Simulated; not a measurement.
**Sb5Se: one candidate of a structure search**

Aim: relax a trial structure of Sb5Se and see where it ends.

Program: an electronic-structure code. Level of theory: DFT PBE, scalar-relativistic, plane waves, PAW. These are calculated values, not measurements.

### Step 1. The system as given

Symmetry: P-3m1, No. 164, trigonal system. Conventional cell: a = 6.377 Å, b = 6.377 Å, c = 5.496 Å, α = 90.00°, β = 90.00°, γ = 120.00°. Sb (site symmetry 2/m) is surrounded by 6 Sb at 2.60 to 3.19 Å and 2 Se at 3.19 Å. Around Sb (site symmetry 3m) lie 3 Sb at 2.60 Å. Se (site symmetry -3m) has 6 Sb at 3.19 Å as nearest neighbours.

Coordinates:

```cif
data_structure
_symmetry_space_group_name_H-M 'P 1'
_symmetry_Int_Tables_number 1
_cell_length_a 6.3766
_cell_length_b 6.3766
_cell_length_c 5.4964
_cell_angle_alpha 90.000
_cell_angle_beta 90.000
_cell_angle_gamma 120.000
_cell_volume 193.55
loop_
_atom_site_label
_atom_site_type_symbol
_atom_site_fract_x
_atom_site_fract_y
_atom_site_fract_z
_atom_site_occupancy
Sb1 Sb 0.50000 0.00000 0.50000 1
Sb2 Sb 0.00000 0.50000 0.50000 1
Sb3 Sb 0.50000 0.50000 0.50000 1
Sb4 Sb 0.33333 0.66667 0.83377 1
Sb5 Sb 0.66667 0.33333 0.16623 1
Se1 Se 0.00000 0.00000 0.50000 1
```

The cell is invented: random cell by space group and Wyckoff sites (P-3m1, No. 164). Its size is a rough estimate.

### Step 2. Probe: one point on a coarse mesh

Input file input.yaml:

```yaml
crystal:
  lattice:
    - [6.37656282, 0.0, 0.0]
    - [-3.18828141, 5.52226539, 0.0]
    - [0.0, 0.0, 5.4964108]
  atoms:
    - { symbol: Sb, position: [0.5, 0.0, 0.5] }
    - { symbol: Sb, position: [0.0, 0.5, 0.5] }
    - { symbol: Sb, position: [0.5, 0.5, 0.5] }
    - { symbol: Sb, position: [0.33333333, 0.66666667, 0.83377169] }
    - { symbol: Sb, position: [0.66666667, 0.33333333, 0.16622831] }
    - { symbol: Se, position: [0.0, 0.0, 0.5] }
basis:
  ecutwfc: 420
kpoints:
  mp_grid: { grid: [3, 3, 4] }
hamiltonian:
  xc: pbe
scf:
  occupations: { method: gaussian, width: 0.1 }
  lower_state_search: "off"
output:
  forces: true
  stress: true
  eigenvalues: true
```

Command:

```
dft run input.yaml --threads 1 --pin off --max-ram 2560MiB --backend cpu --events-out ev --progress --plain --runs-dir out
```

Output, cut to the lines that bear on the results:

```text
[...]
SCF converged after 8 iterations
Free energy (F): -37885.372560 eV
[...]
E sigma→0 (E₀):  -37885.360478 eV
Entropy (-TS):   -0.024166 eV (-4.028 meV/atom)
Fermi energy:    8.180124 eV
[...]
--- Forces (eV/Å), atoms counted from 1 ---
  atom   1  Sb     0.00000000     0.00000000    -0.00000000
  atom   2  Sb     0.00000000     0.00000000    -0.00000000
  atom   3  Sb     0.00000000     0.00000000     0.00000000
  atom   4  Sb     0.00000000     0.00000000     6.75833259
  atom   5  Sb    -0.00000000    -0.00000000    -6.75833259
  atom   6  Se     0.00000000    -0.00000000     0.00000000
[...]
--- Stress (GPa, compression-positive) ---
       10.250042       0.000000       0.000000
        0.000000      10.250042      -0.000000
        0.000000      -0.000000      18.339642
  P = ⅓ Tr σ = 12.9466 GPa (129.466 kbar)
--- Band table (eV; the first three rows and the last of 10) ---
[...]
```

Wall time 5.2 s (1 thread of Intel Xeon Platinum 8488C (Sapphire Rapids), shared host); peak memory 0.53 GiB.

The probe gives pressure 12.9 GPa, largest force 6.76 eV/Å, gap on this mesh none (metal). A guess like this is first relaxed loosely on the coarse mesh.

### Step 3. Coarse relaxation

Changes to input.yaml since step 2:

```diff
@@ -25 +25,6 @@
   eigenvalues: true
+relax:
+  adjacent_minimum: "off"
+  f_tol: 0.04
+  max_steps: 70
+  cell: { stress_tol: 0.4 }
```

Command:

```
dft run input.yaml --threads 1 --pin off --max-ram 2560MiB --backend cpu --events-out ev --progress --plain --runs-dir out
```

Output:

```text
Warning: RAYON_NUM_THREADS=1 ignored (pool sized by the plan → 1); use --threads N
Engine: dft, x86_64-unknown-linux-gnu
Pseudopotentials: kind: paw
Pseudopotential: Sb, paw, valence charge 15, recommended cutoff 420 eV (normal), Sb.paw
Pseudopotential: Se, paw, valence charge 16, recommended cutoff 420 eV (normal), Se.paw
Functional definition: PBE
  parameter kappa = 0.804
  parameter beta = 0.06672455060314922
  exchange = pbe_x(kappa = kappa, mu = beta*pi^2/3)
  correlation = pbe_c(beta = beta)
Crystal: 6 atoms, lattice volume = 193.546 Å³
Basis set: ecut = 420 eV, 3787 PW (Γ), exchange–correlation on 90×90×80 points (8 copies of the dense FFT grid, shifted against one another)
Bands: 55, of which v1, the nominal top of the filled ones, is band 46 counted from 1 (45 counted from 0)
Symmetry: 12 space group operations
Space group: P-3m1 (ITA 164), of the structure as read, at distance tolerance 5.8e-5 Å
k-points: 10 of 36
Non-local potential: Sb, projectors of the file, l = 0: 2, l = 1: 2, l = 2: 2, l = 3: 2
Non-local potential: Se, projectors of the file, l = 0: 2, l = 1: 2, l = 2: 3, l = 3: 1
PAW form: soft (Blöchl's): semilocal exchange-correlation on the pseudo side does not see the compensation charge
PAW one-centre angular grid: Sb, 590 points (default); XC on 64 Gauss nodes
PAW one-centre angular grid: Se, 590 points (default); XC on 64 Gauss nodes
Initial density: superposition of atomic densities (neutral atoms: chi_scale 0, normalization atom), corrected by the library's trained network
Initial wavefunctions: pseudopotential atomic-orbital guess
Functional: x = pbe(κ = 0.804, μ = 0.2195149727645171), c = pbe(β = 0.06672455060314922)
SCF iter   1: F=—  HF=-37885.427108 eV  |F-HF|=—  |Δ(HF+E_count)|=         —  Δρ=6.76e-3  dr2=2.31e-1  ethr=1.77e-3  ⟨swp⟩=10.0  Hψ=2706  notcnv=0
preconditioner: auto → LDOS  [insulator: Δε(μ)=0.119 eV  Ē_g=8.406 eV  σ=0.100 eV  W_gap=0.60  n_scr=46 (ndim 8)  ℏωp=14.9 eV  f_vac=0.122  D(μ)=5.21/eV (n_scr^D=26)  ε∞_Penn≈4.1  β→1.0]
SCF iter   2: F=—  HF=-37885.383556 eV  |F-HF|=—  |Δ(HF+E_count)|=   4.36e-2  Δρ=2.98e-3  dr2=5.20e-2  ethr=2.54e-4  ⟨swp⟩=2.0  Hψ=803  notcnv=0  defer=31
SCF iter   3: F=—  HF=-37885.378602 eV  |F-HF|=—  |Δ(HF+E_count)|=   4.95e-3  Δρ=2.67e-3  dr2=1.72e-2  ethr=5.71e-5  ⟨swp⟩=2.0  Hψ=970  notcnv=0  defer=31
SCF iter   4: F=—  HF=-37885.372622 eV  |F-HF|=—  |Δ(HF+E_count)|=   5.98e-3  Δρ=4.08e-4  dr2=4.10e-4  ethr=1.89e-5  ⟨swp⟩=2.0  Hψ=927  notcnv=0  defer=31
SCF iter   5: F=—  HF=-37885.372591 eV  |F-HF|=—  |Δ(HF+E_count)|=   3.06e-5  Δρ=9.08e-5  dr2=2.24e-5  ethr=4.50e-7  ⟨swp⟩=2.0  Hψ=918  notcnv=0  defer=31
SCF iter   6: F=—  HF=-37885.372559 eV  |F-HF|=—  |Δ(HF+E_count)|=   3.19e-5  Δρ=2.98e-5  dr2=2.83e-6  ethr=2.46e-8  ⟨swp⟩=3.0  Hψ=1033  notcnv=0  defer=38
SCF iter   7: F=—  HF=-37885.372560 eV  |F-HF|=—  |Δ(HF+E_count)|=   1.00e-6  Δρ=9.34e-6  dr2=2.48e-7  ethr=3.11e-9  ⟨swp⟩=2.0  Hψ=969  notcnv=0  defer=38
SCF iter   8: F=-37885.372560 eV  HF=-37885.372560 eV  |F-HF|=6.13e-9  |Δ(HF+E_count)|=   5.70e-9  Δρ=2.51e-6  dr2=2.04e-8  ethr=1.10e-10  ⟨swp⟩=11.4  Hψ=2407  notcnv=0
SCF 1 converged in 8 iterations: F = -37885.372560 eV  dr2 = 2.04e-8
relax step   1: F+E_penalty+E_count = -37885.37256046 eV  Δ(F+E_penalty+E_count) = +0.000e0 eV  max|allowed force component| = 6.758e0 eV/Å  Δτ_max = 0.0000 Å  P = +12.947 GPa  Ω = 193.546 Å³  (8 SCF iters, dr2 threshold 1.00e-7 eV, accepted)
Crystal: 6 atoms, lattice volume = 201.078 Å³
Basis set: ecut = 420 eV, 3919 PW (Γ), exchange–correlation on 90×90×80 points (8 copies of the dense FFT grid, shifted against one another)
Initial density: handed on by an earlier stage of this run
Initial wavefunctions: those handed on with the density
iter 1 solved again at ethr=2.62e-4 eV; its pass at ethr=3.10e-3 eV (dr2=2.38e-1 eV) is discarded
SCF iter   1: F=—  HF=-37887.797992 eV  |F-HF|=—  |Δ(HF+E_count)|=         —  Δρ=7.53e-3  dr2=2.31e-1  ethr=2.62e-4  ⟨swp⟩=1.1  Hψ=2760  notcnv=0
preconditioner: auto → LDOS  [metal: Δε(μ)=0.033 eV  Ē_g=7.947 eV  σ=0.100 eV  W_gap=0.18  n_scr=46 (ndim 8)  ℏωp=14.6 eV  f_vac=0.118  D(μ)=8.55/eV (n_scr^D=70)  β→1.0]
SCF iter   2: F=—  HF=-37887.772556 eV  |F-HF|=—  |Δ(HF+E_count)|=   2.54e-2  Δρ=2.48e-3  dr2=3.65e-2  ethr=2.54e-4  ⟨swp⟩=2.0  Hψ=640  notcnv=0
SCF iter   3: F=—  HF=-37887.769218 eV  |F-HF|=—  |Δ(HF+E_count)|=   3.34e-3  Δρ=1.08e-3  dr2=5.26e-3  ethr=4.02e-5  ⟨swp⟩=2.7  Hψ=970  notcnv=0
SCF iter   4: F=—  HF=-37887.768073 eV  |F-HF|=—  |Δ(HF+E_count)|=   1.14e-3  Δρ=4.31e-4  dr2=4.01e-4  ethr=5.78e-6  ⟨swp⟩=2.0  Hψ=1002  notcnv=0
SCF iter   5: F=—  HF=-37887.767816 eV  |F-HF|=—  |Δ(HF+E_count)|=   2.57e-4  Δρ=7.04e-5  dr2=1.72e-5  ethr=4.40e-7  ⟨swp⟩=2.0  Hψ=1021  notcnv=0
SCF iter   6: F=—  HF=-37887.767819 eV  |F-HF|=—  |Δ(HF+E_count)|=   2.78e-6  Δρ=2.68e-5  dr2=3.17e-6  ethr=1.89e-8  ⟨swp⟩=2.0  Hψ=698  notcnv=0
SCF iter   7: F=-37887.767819 eV  HF=-37887.767819 eV  |F-HF|=3.28e-7  |Δ(HF+E_count)|=   3.61e-7  Δρ=1.06e-5  dr2=3.39e-7  ethr=6.59e-10  ⟨swp⟩=8.0  Hψ=2393  notcnv=0
SCF 2 converged in 7 iterations: F = -37887.767819 eV  dr2 = 3.39e-7
relax step   2: F+E_penalty+E_count = -37887.76781903 eV  Δ(F+E_penalty+E_count) = -2.395e0 eV  max|allowed force component| = 3.427e0 eV/Å  Δτ_max = 0.1950 Å  P = +4.658 GPa  Ω = 201.078 Å³  energy of the carried Pulay correction = -1.564e-3 eV  (7 SCF iters, dr2 threshold 6.00e-7 eV, accepted)
Crystal: 6 atoms, lattice volume = 200.165 Å³
Basis set: ecut = 420 eV, 3943 PW (Γ), exchange–correlation on 90×90×80 points (8 copies of the dense FFT grid, shifted against one another)
iter 1 solved again at ethr=1.44e-4 eV; its pass at ethr=3.10e-3 eV (dr2=1.31e-1 eV) is discarded
SCF iter   1: F=—  HF=-37888.823320 eV  |F-HF|=—  |Δ(HF+E_count)|=         —  Δρ=5.22e-3  dr2=1.24e-1  ethr=1.44e-4  ⟨swp⟩=1.7  Hψ=2713  notcnv=0
preconditioner: auto → LDOS  [insulator: Δε(μ)=0.105 eV  Ē_g=7.745 eV  σ=0.100 eV  W_gap=0.52  n_scr=46 (ndim 8)  ℏωp=14.6 eV  f_vac=0.106  D(μ)=5.20/eV (n_scr^D=26)  ε∞_Penn≈4.6  β→1.0]
SCF iter   2: F=—  HF=-37888.808955 eV  |F-HF|=—  |Δ(HF+E_count)|=   1.44e-2  Δρ=1.17e-3  dr2=4.23e-3  ethr=1.37e-4  ⟨swp⟩=1.8  Hψ=583  notcnv=0
SCF iter   3: F=—  HF=-37888.809064 eV  |F-HF|=—  |Δ(HF+E_count)|=   1.09e-4  Δρ=8.99e-4  dr2=1.85e-3  ethr=4.65e-6  ⟨swp⟩=2.1  Hψ=1006  notcnv=0
SCF iter   4: F=—  HF=-37888.808336 eV  |F-HF|=—  |Δ(HF+E_count)|=   7.28e-4  Δρ=1.42e-4  dr2=3.95e-5  ethr=2.03e-6  ⟨swp⟩=2.0  Hψ=1003  notcnv=0
SCF iter   5: F=—  HF=-37888.808278 eV  |F-HF|=—  |Δ(HF+E_count)|=   5.78e-5  Δρ=3.80e-5  dr2=3.32e-6  ethr=4.34e-8  ⟨swp⟩=2.0  Hψ=810  notcnv=0
SCF iter   6: F=-37888.808280 eV  HF=-37888.808280 eV  |F-HF|=5.80e-8  |Δ(HF+E_count)|=   1.87e-6  Δρ=1.16e-5  dr2=2.44e-7  ethr=6.59e-10  ⟨swp⟩=7.6  Hψ=2459  notcnv=0
SCF 3 converged in 6 iterations: F = -37888.808280 eV  dr2 = 2.44e-7
relax step   3: F+E_penalty+E_count = -37888.80827996 eV  Δ(F+E_penalty+E_count) = -1.040e0 eV  max|allowed force component| = 1.677e0 eV/Å  Δτ_max = 0.1947 Å  P = +1.382 GPa  Ω = 200.165 Å³  energy of the carried Pulay correction = -1.377e-3 eV  (6 SCF iters, dr2 threshold 6.00e-7 eV, accepted)
[... 11 lines left out ...]
relax step   4: F+E_penalty+E_count = -37889.23184661 eV  Δ(F+E_penalty+E_count) = -4.236e-1 eV  max|allowed force component| = 6.669e-1 eV/Å  Δτ_max = 0.1946 Å  P = +0.646 GPa  Ω = 193.925 Å³  energy of the carried Pulay correction = -8.026e-5 eV  (6 SCF iters, dr2 threshold 6.00e-7 eV, accepted)
[... 11 lines left out ...]
relax step   5: F+E_penalty+E_count = -37889.44364008 eV  Δ(F+E_penalty+E_count) = -2.118e-1 eV  max|allowed force component| = 3.541e-1 eV/Å  Δτ_max = 0.1662 Å  P = +0.223 GPa  Ω = 189.374 Å³  energy of the carried Pulay correction = +8.925e-4 eV  (6 SCF iters, dr2 threshold 6.00e-7 eV, accepted)
[... 12 lines left out ...]
relax step   6: F+E_penalty+E_count = -37889.50603852 eV  Δ(F+E_penalty+E_count) = -6.240e-2 eV  max|allowed force component| = 4.478e-2 eV/Å  Δτ_max = 0.1905 Å  P = +0.898 GPa  Ω = 184.496 Å³  energy of the carried Pulay correction = +1.961e-3 eV  (7 SCF iters, dr2 threshold 6.00e-7 eV, accepted)
[... 11 lines left out ...]
relax step   7: F+E_penalty+E_count = -37889.52985005 eV  Δ(F+E_penalty+E_count) = -2.381e-2 eV  max|allowed force component| = 7.090e-2 eV/Å  Δτ_max = 0.0578 Å  P = +0.269 GPa  Ω = 187.136 Å³  energy of the carried Pulay correction = +1.379e-3 eV  (6 SCF iters, dr2 threshold 6.00e-7 eV, accepted)
[... 8 lines left out ...]
relax step   8: F+E_penalty+E_count = -37889.53175484 eV  Δ(F+E_penalty+E_count) = -1.905e-3 eV  max|allowed force component| = 7.214e-2 eV/Å  Δτ_max = 0.0001 Å  P = +0.155 GPa  Ω = 187.619 Å³  energy of the carried Pulay correction = +1.274e-3 eV  (4 SCF iters, dr2 threshold 6.00e-7 eV, accepted)
[... 10 lines left out ...]
relax step   9: F+E_penalty+E_count = -37889.53450752 eV  Δ(F+E_penalty+E_count) = -2.753e-3 eV  max|allowed force component| = 3.197e-3 eV/Å  Δτ_max = 0.0293 Å  P = +0.030 GPa  Ω = 188.107 Å³  energy of the carried Pulay correction = +1.167e-3 eV  (5 SCF iters, dr2 threshold 3.25e-7 eV, accepted)
Basis set: ecut = 420 eV, 3665 PW (Γ), exchange–correlation on 90×90×72 points (8 copies of the dense FFT grid, shifted against one another)
Initial wavefunctions: pseudopotential atomic-orbital guess (no wavefunctions were taken with the density)
iter 1 solved again at ethr=4.73e-7 eV; its pass at ethr=3.10e-3 eV (dr2=4.30e-4 eV) is discarded
SCF iter   1: F=—  HF=-37889.533586 eV  |F-HF|=—  |Δ(HF+E_count)|=         —  Δρ=3.05e-5  dr2=4.49e-7  ethr=4.73e-7  ⟨swp⟩=3.0  Hψ=3548  notcnv=0
eigensolver tolerance schedule: the retry pair's looser diagonalisation over-reported the residual by 957.30 of it (diagonalisation noise at 0.17 of the residual, at the tolerance the schedule requests for it); recorded, not acted on — ethr = c·dr2/N_el stays at c = 1.0e-1
preconditioner: auto → LDOS  [metal: Δε(μ)=0.042 eV  Ē_g=7.753 eV  σ=0.100 eV  W_gap=0.23  n_scr=46 (ndim 8)  ℏωp=15.1 eV  f_vac=0.087  D(μ)=4.94/eV (n_scr^D=26)  β→1.0]
SCF iter   2: F=—  HF=-37889.533544 eV  |F-HF|=—  |Δ(HF+E_count)|=   4.22e-5  Δρ=6.46e-6  dr2=9.56e-8  ethr=4.93e-10  ⟨swp⟩=2.4  Hψ=1021  notcnv=0
SCF iter   3: F=—  HF=-37889.533544 eV  |F-HF|=—  |Δ(HF+E_count)|=   2.45e-8  Δρ=3.49e-6  dr2=3.79e-8  ethr=1.05e-10  ⟨swp⟩=2.0  Hψ=1004  notcnv=0
SCF iter   4: F=—  HF=-37889.533544 eV  |F-HF|=—  |Δ(HF+E_count)|=   9.17e-9  Δρ=1.47e-6  dr2=7.22e-9  ethr=4.17e-11  ⟨swp⟩=2.0  Hψ=697  notcnv=0
SCF iter   5: F=-37889.533544 eV  HF=-37889.533544 eV  |F-HF|=4.00e-10  |Δ(HF+E_count)|=   1.58e-9  Δρ=4.08e-7  dr2=4.67e-10  ethr=4.22e-12  ⟨swp⟩=6.4  Hψ=1995  notcnv=0
SCF 10 converged in 5 iterations: F = -37889.533544 eV  dr2 = 4.67e-10
relax step  10: F+E_penalty+E_count = -37889.53354351 eV  Δ(F+E_penalty+E_count) = +9.640e-4 eV  max|allowed force component| = 3.154e-3 eV/Å  Δτ_max = 0.0000 Å  P = +0.025 GPa  Ω = 188.107 Å³  stress off target by 2.75e-2 GPa  SCF on the basis re-selected at this cell (its energy is not comparable with the rows above)  (5 SCF iters)
basis re-selected at this cell: Δ(F+E_penalty+E_count) = +9.640e-4 eV, ΔP = -0.005 GPa vs the last step (what re-selecting the basis moved, of the pressure what is left beyond the Pulay correction that the steps carried, after the strain that the cell walked since its last selection, with what the two solves' SCF thresholds leave and, on support functions, any second-order correction that the steps lacked; it is no measure of the basis error at this ecutwfc). The dense FFT grid was sized anew with the basis: this SCF ran on 45×45×36 points, the steps before it on 45×45×40, so part of this shift can come from that change (see relax.cell in the input reference). This SCF's stress stands 2.75e-2 GPa from its target on what of the cell is left free (relax.cell.stress_tol is 4.00e-1 GPa) and its largest allowed force component is 3.15e-3 eV/Å (relax.f_tol is 4.00e-2 eV/Å): within both
SCF converged after 5 iterations
Free energy (F): -37889.533544 eV
Harris-Foulkes:  -37889.533544 eV  (|F-HF|=4.00e-10)
Internal energy: -37889.508865 eV  (E = F + TS)
E sigma→0 (E₀):  -37889.521204 eV
Entropy (-TS):   -0.024678 eV (-4.113 meV/atom)
Fermi energy:    8.420880 eV
--- Per-component energies (eV) ---
  E_band       = -1317.646852
  E_kinetic    = 1147.430013
  E_local      = -11241.234384  (includes V_loc(G=0)·N_el)
  E_nonlocal   = 1211.659318
  E_hartree    = 5192.688142
  E_xc         = -794.515431
  E_vxc        = -576.541879  (∫ρ·V_xc dr)
  E_paw        = -24782.994286  (= ΣΔE_a)
  E_vpaw       = -2244.335924  (= ΣTr[D̂ρ^β])
  E_aug_tail   = -0.000599  (compensation charges beyond the density's cutoff)
  E_ewald      = -8622.541638
  E_smearing   = -0.024678  (= −TS)
  E_closure    = -0.000000  (closes the sum)
  Σ components = -37889.533544   (vs F -37889.533544, Δ=0.00e0)
--- Forces (eV/Å), atoms counted from 1 ---
  atom   1  Sb     0.00000000     0.00000000     0.00000000
  atom   2  Sb     0.00000000     0.00000000     0.00000000
  atom   3  Sb     0.00000000     0.00000000     0.00000000
  atom   4  Sb    -0.00000000    -0.00000000     0.00315405
  atom   5  Sb     0.00000000     0.00000000    -0.00315405
  atom   6  Se     0.00000000     0.00000000     0.00000000
  max |Σ_I F_I| component: 1.85e-17 eV/Å
--- Stress (GPa, compression-positive) ---
        0.027506       0.000000      -0.000000
        0.000000       0.027506       0.000000
       -0.000000       0.000000       0.020595
  P = ⅓ Tr σ = 0.0252 GPa (0.252 kbar)
--- Band table (eV; the first three rows and the last of 10) ---
  k-point 0: bands = ["-38.8801", "-38.8801", "-38.7421", "-38.7421", "-38.6970", "-20.7753", "-20.7721", "-20.7721", "-20.7233", "-20.7233", "-20.7173", "-20.7109", "-20.7025", "-20.7025", "-20.6871", "-20.6830", "-20.6830", "-20.6380", "-20.6380", "-20.6342", "-20.6233", "-20.6233", "-20.6210", "-20.6210", "-20.5989", "-20.5989", "-20.5984", "-20.5984", "-20.5804", "-20.5804", "-4.5048", "-2.6389", "-0.2987", "0.2849", "0.2849", "0.8831", "3.4558", "3.6418", "3.6418", "4.7653", "7.1785", "7.4139", "7.4139", "7.6025", "7.9859", "7.9859", "8.6067", "8.6067", "10.9587", "10.9587", "11.6591", "12.5232", "13.2272", "13.2272", "13.4619"]
  k-point 1: bands = ["-38.8801", "-38.8801", "-38.7421", "-38.7421", "-38.6970", "-20.7718", "-20.7716", "-20.7716", "-20.7303", "-20.7157", "-20.7154", "-20.7154", "-20.7101", "-20.7101", "-20.6871", "-20.6784", "-20.6784", "-20.6467", "-20.6467", "-20.6342", "-20.6257", "-20.6115", "-20.6115", "-20.6013", "-20.6004", "-20.6004", "-20.5948", "-20.5948", "-20.5912", "-20.5912", "-4.3922", "-2.4736", "-0.4018", "-0.0460", "0.4063", "0.4063", "3.4228", "3.7200", "3.7200", "5.3301", "5.7085", "5.7085", "7.5007", "8.5257", "8.5257", "9.1096", "10.2427", "10.2427", "10.3551", "10.3551", "11.7015", "12.5361", "13.1343", "13.4944", "13.4944"]
  k-point 2: bands = ["-38.8801", "-38.8801", "-38.7421", "-38.7421", "-38.6970", "-20.7711", "-20.7711", "-20.7683", "-20.7450", "-20.7171", "-20.7171", "-20.7137", "-20.7095", "-20.7095", "-20.6871", "-20.6653", "-20.6653", "-20.6499", "-20.6499", "-20.6342", "-20.6307", "-20.6179", "-20.6179", "-20.6085", "-20.6085", "-20.5931", "-20.5931", "-20.5880", "-20.5880", "-20.5862", "-4.2703", "-1.9488", "-1.6187", "0.3259", "0.5447", "0.5447", "2.4478", "3.8040", "3.8040", "4.9379", "4.9379", "6.7977", "8.3888", "8.3888", "9.0527", "9.1832", "9.8705", "9.8705", "11.1298", "11.7453", "12.2373", "12.2373", "13.7062", "13.7062", "14.4131"]
  k-point 9: bands = ["-38.8801", "-38.8801", "-38.7421", "-38.7421", "-38.6970", "-20.7561", "-20.7282", "-20.7282", "-20.7179", "-20.7157", "-20.7157", "-20.7147", "-20.7147", "-20.7069", "-20.6959", "-20.6959", "-20.6810", "-20.6810", "-20.6674", "-20.6583", "-20.6160", "-20.6117", "-20.6055", "-20.6055", "-20.6012", "-20.6012", "-20.6009", "-20.6009", "-20.5959", "-20.5904", "-3.7913", "-1.9155", "-1.9155", "-0.8338", "-0.8338", "0.6386", "4.4327", "4.9577", "4.9577", "6.7370", "6.7370", "7.3061", "7.4830", "7.4830", "7.7736", "9.3156", "9.3156", "9.9336", "10.0456", "10.3069", "10.3069", "10.8670", "10.8670", "11.4273", "14.2319"]
--- Relaxed structure (9 steps of the walk, 9 accepted, 1 SCFs on fresh bases) ---
  F+E_penalty+E_count = -37889.53354351 eV   max|allowed force component| = 3.154e-3 eV/Å   (the final SCF, on the basis selected at the relaxed cell)
  cell:  # Å, volume = 188.1071 Å³
    - [6.372448538298973, 5.590773925985428e-33, -5.944620376997162e-33]
    - [-3.1862242691494864, 5.518702318475924, 6.894742388372234e-33]
    - [-4.880084797908469e-33, 4.8800847979084684e-33, 5.348866906536631]
  atoms:
    - { symbol: Sb, position: [0.5, -1.295729961888884e-35, 0.5] }
    - { symbol: Sb, position: [-2.7755575615628914e-17, 0.49999999999999994, 0.5] }
    - { symbol: Sb, position: [0.5, 0.49999999999999994, 0.5] }
    - { symbol: Sb, position: [0.33333333333333326, 0.6666666666666665, 0.9997664143696987] }
    - { symbol: Sb, position: [0.6666666666666665, 0.33333333333333326, 0.00023358563030120483] }
    - { symbol: Se, position: [2.0510753235759962e-34, 4.1536016535316143e-35, 0.5] }
```

Run time: 57 s. Hardware: 1 thread of Intel Xeon Platinum 8488C (Sapphire Rapids), shared host; peak memory 0.55 GiB.

The steps of the relaxation:

| step | energy from step 1 (eV/cell) | largest force component (eV/Å) | pressure (GPa) | volume (Å³) |
| --- | --- | --- | --- | --- |
| 1 | 0.0000 | 6.7583 | 12.95 | 193.55 |
| 2 | -2.3953 | 3.4268 | 4.66 | 201.08 |
| 3 | -3.4357 | 1.6770 | 1.38 | 200.16 |
| 4 | -3.8593 | 0.6669 | 0.65 | 193.93 |
| 5 | -4.0711 | 0.3541 | 0.22 | 189.37 |
| 6 | -4.1335 | 0.0448 | 0.90 | 184.50 |
| 7 | -4.1573 | 0.0709 | 0.27 | 187.14 |
| 8 | -4.1592 | 0.0721 | 0.16 | 187.62 |
| 9 | -4.1619 | 0.0032 | 0.03 | 188.11 |
| 10 | -4.1610 | 0.0032 | 0.03 | 188.11 |

Step 1 is the start. Step 10 repeats the geometry before it on a plane-wave basis chosen anew for that cell, so its energy need not be comparable with the rows above.

|  | before | after | change |
| --- | --- | --- | --- |
| a (Å) | 6.377 | 6.372 | -0.1 % |
| b (Å) | 6.377 | 6.372 | -0.1 % |
| c (Å) | 5.496 | 5.349 | -2.7 % |
| volume (Å³/atom) | 32.26 | 31.35 | -2.8 % |
| shortest distance (Å) | 2.599 | 3.186 | +22.6 % |
| space group (0.01 Å) | P-3m1 | P6/mmm | changed |

The run keeps the 12 symmetry operations of the start, so it could not have lowered the symmetry.

(Part 1 of 2 ends here.)
